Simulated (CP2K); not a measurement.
# Two attempts at C2H6GeSn (SMILES C=[C]1[GeH2][SnH2]1)

Aim: a single-point energy of C2H6GeSn at PM6.

The calculation is run with CP2K 2026.2.

3 further runs of the same task are left out: 2 that didn't finish, 1 set aside as unsound or not needed.

## 1. The molecule

C2H6GeSn has 10 atoms, charge 0, and is taken as a singlet. As SMILES, `C=[C]1[GeH2][SnH2]1`. The shape comes from a force field and isn't a relaxed structure.

Bond lengths: C1–C2 1.264 Å, C2–Ge3 1.977 Å, Ge3–Sn4 2.337 Å, C1–H5 1.112 Å, C1–H6 1.151 Å, Ge3–H7 1.530 Å, Ge3–H8 1.579 Å, Sn4–H9 1.819 Å, Sn4–H10 1.684 Å. Some angles: C1–C2–Ge3 146.4°, C2–Ge3–Sn4 64.9°, C2–C1–H5 124.0°, C2–C1–H6 121.3°, C2–Ge3–H7 113.7°, C2–Ge3–H8 112.3°, Sn4–Ge3–H7 116.5°, Sn4–Ge3–H8 112.5°, Ge3–Sn4–H9 115.4°, Ge3–Sn4–H10 119.7°.

## 2. Try one

Input file mol.inp:

```
&GLOBAL
  PROJECT_NAME mol
  RUN_TYPE ENERGY
  PRINT_LEVEL MEDIUM
&END GLOBAL

&FORCE_EVAL
  METHOD QS
  &DFT
    CHARGE 4
    MULTIPLICITY 1
    &QS
      METHOD PM6
      EPS_DEFAULT 1.0E-10
      &SE
        &COULOMB
          CUTOFF [angstrom] 50
          RC_RANGE [angstrom] 0
        &END COULOMB
        &EXCHANGE
          CUTOFF [angstrom] 50
          RC_RANGE [angstrom] 0
        &END EXCHANGE
      &END SE
    &END QS
    &POISSON
      PERIODIC NONE
      POISSON_SOLVER ANALYTIC
    &END POISSON
    &SCF
      SCF_GUESS ATOMIC
      EPS_SCF 1.0E-07
      MAX_SCF 63
      &DIAGONALIZATION
        ALGORITHM STANDARD
      &END DIAGONALIZATION
      &MIXING
        METHOD DIRECT_P_MIXING
        ALPHA 0.4
      &END MIXING
    &END SCF
    &PRINT
      &MOMENTS
        PERIODIC F
        REFERENCE COM
        MAX_MOMENT 1
      &END MOMENTS
      &MO ON
        ENERGIES T
        OCCUPATION_NUMBERS T
        NDIGITS 6
        &EACH
          QS_SCF 0
        &END EACH
        ADD_LAST NUMERIC
      &END MO
      &HIRSHFELD OFF
      &END HIRSHFELD
    &END PRINT
  &END DFT
  # atoms, cell and kinds
  &SUBSYS
    # box in angstrom
    &CELL
      ABC [angstrom] 12.7 12.4 12.4
      PERIODIC NONE
    &END CELL
    &COORD
      UNIT bohr
      C     -2.8549982     1.4647267    -1.7359024
      C     -1.0110035     0.4306686    -0.6249324
      Ge     0.9527999    -2.7062768    -0.1139505
      Sn     2.4721397     0.8254324     2.0577228
      H     -4.1400120     0.4620380    -3.0611673
      H     -3.3334769     3.5619448    -1.4163497
      H     -0.4263222    -4.6971033     1.4641598
      H      2.6236958    -3.3952709    -2.4885803
      H      1.2109365     1.2666834     5.2241479
      H      4.6632772     2.6905921     0.7003325
    &END COORD
    &TOPOLOGY
      &CENTER_COORDINATES
      &END CENTER_COORDINATES
    &END TOPOLOGY
  &END SUBSYS
&END FORCE_EVAL
```

Run with:

```sh
OMP_NUM_THREADS=1 cp2k.psmp -i mol.inp -o mol.out
```

Output:

```text
CP2K| version string:                                       CP2K version 2026.2
[...]
 GLOBAL| Method name                                                        CP2K
[...]
 GLOBAL| Run type                                                         ENERGY
[...]
                             - Atoms:                                         10
[...]
                             - Spherical basis functions:                     22
[...]
 Number of electrons:                                                         18
[...]
     1 P_Mix/Diag. 0.40E+00    0.0     0.94313801        -9.5787849825 -9.58E+00
[...]
    29 DIIS/Diag.  0.65E-07    0.0     0.00000003       -15.1647745486 -2.20E-13
  *** SCF run converged in    29 steps ***
  Core-core repulsion energy [eV]:                           1088.32167779528913
  Core Hamiltonian energy [eV]:                              -643.21415590965819
  Two-electron integral energy [eV]:                        -1715.52404645190859
  Electronic energy [eV]:                                   -1500.97617913561248
  Total energy [eV]:                                         -412.65450134032324
  Atomic reference energy [eV]:                               481.28601625306374
  Heat of formation [kcal/mol]:                              1582.68045781642081
[...]
 SE_DIPOLE| Moment [Debye]          7.53747116      -1.00655961       4.73995571
 SE_DIPOLE| Derivative [a.u.]       0.00000000       0.00000000       0.00000000
 ENERGY| Total FORCE_EVAL ( QS ) energy [hartree]            -15.164774548608577
[...]
```

It took 0.91 s on 1 thread of Intel Xeon 6975P-C (Granite Rapids), shared host; peak memory 0.19 GiB.

## 3. What went wrong

The run finished; that doesn't make the result usable.

What is wrong: the charge typed isn't that of the species meant. To mend it: charge 0 in place of 4.

## 4. Second attempt

Input file mol.inp:

```
&GLOBAL
   PROJECT mol
   RUN_TYPE ENERGY
   PRINT_LEVEL MEDIUM
&END GLOBAL

&FORCE_EVAL
   METHOD Quickstep
   &DFT
      CHARGE 0
      MULTIPLICITY 1
      &QS
         METHOD PM6
         EPS_DEFAULT 1.0E-10
         &SE
            &COULOMB
               CUTOFF [angstrom] 50
               RC_RANGE [angstrom] 0
            &END COULOMB
            &EXCHANGE
               CUTOFF [angstrom] 50
               RC_RANGE [angstrom] 0
            &END EXCHANGE
         &END SE
      &END QS
      # isolated system
      &POISSON
         PERIODIC NONE
         POISSON_SOLVER ANALYTIC
      &END POISSON
      # self-consistent field
      &SCF
         SCF_GUESS ATOMIC
         EPS_SCF 1.0E-07
         MAX_SCF 100
         &DIAGONALIZATION
            ALGORITHM STANDARD
         &END DIAGONALIZATION
         &MIXING
            METHOD DIRECT_P_MIXING
            ALPHA 0.4
         &END MIXING
      &END SCF
      # extra output
      &PRINT
         &MOMENTS
            PERIODIC F
            REFERENCE COM
            MAX_MOMENT 1
         &END MOMENTS
         &MO ON
            ENERGIES T
            OCCUPATION_NUMBERS T
            NDIGITS 6
            &EACH
               QS_SCF 0
            &END EACH
            ADD_LAST NUMERIC
         &END MO
         &HIRSHFELD OFF
         &END HIRSHFELD
      &END PRINT
   &END DFT
   &SUBSYS
      &CELL
         ABC [angstrom] 12.7 12.4 12.4
         PERIODIC NONE
      &END CELL
      &COORD
         UNIT bohr
         C     -2.8549982     1.4647267    -1.7359024
         C     -1.0110035     0.4306686    -0.6249324
         Ge     0.9527999    -2.7062768    -0.1139505
         Sn     2.4721397     0.8254324     2.0577228
         H     -4.1400120     0.4620380    -3.0611673
         H     -3.3334769     3.5619448    -1.4163497
         H     -0.4263222    -4.6971033     1.4641598
         H      2.6236958    -3.3952709    -2.4885803
         H      1.2109365     1.2666834     5.2241479
         H      4.6632772     2.6905921     0.7003325
      &END COORD
      &TOPOLOGY
         &CENTER_COORDINATES
         &END CENTER_COORDINATES
      &END TOPOLOGY
   &END SUBSYS
&END FORCE_EVAL
```

Run with:

```sh
OMP_NUM_THREADS=1 cp2k.psmp mol.inp > mol.out
```

Output:

```text
CP2K| version string:                                       CP2K version 2026.2
[...]
 GLOBAL| Method name                                                        CP2K
[...]
 GLOBAL| Run type                                                         ENERGY
[...]
                             - Atoms:                                         10
[...]
                             - Spherical basis functions:                     22
[...]
 Number of electrons:                                                         22
[...]
     1 P_Mix/Diag. 0.40E+00    0.0     0.76999497       -12.0478347724 -1.20E+01
[...]
    23 DIIS/Diag.  0.49E-07    0.0     0.00000009       -17.5022580870 -1.67E-13
  *** SCF run converged in    23 steps ***
  Core-core repulsion energy [eV]:                           1088.32167779528913
  Core Hamiltonian energy [eV]:                              -734.39569949232794
  Two-electron integral energy [eV]:                        -1660.37328292740153
  Electronic energy [eV]:                                   -1564.58234095602870
  Total energy [eV]:                                         -476.26066316073945
  Atomic reference energy [eV]:                               481.28601625306374
  Heat of formation [kcal/mol]:                               115.88740453946426
[...]
 SE_DIPOLE| Moment [Debye]         -2.04308038      -1.31166274      -1.77005299
 SE_DIPOLE| Derivative [a.u.]       0.00000000       0.00000000       0.00000000
 ENERGY| Total FORCE_EVAL ( QS ) energy [hartree]            -17.502258086958317
[...]
```

Wall time 0.99 s (1 thread of Intel Xeon 6975P-C (Granite Rapids), shared host); peak memory 0.18 GiB.

## 5. What came out

Level: PM6.

| quantity | value |
| --- | --- |
| total energy | -17.50226 Eh |
| dipole moment | 3.00 D |
| HOMO energy | -7.95 eV |
| heat of formation | 115.9 kcal/mol |
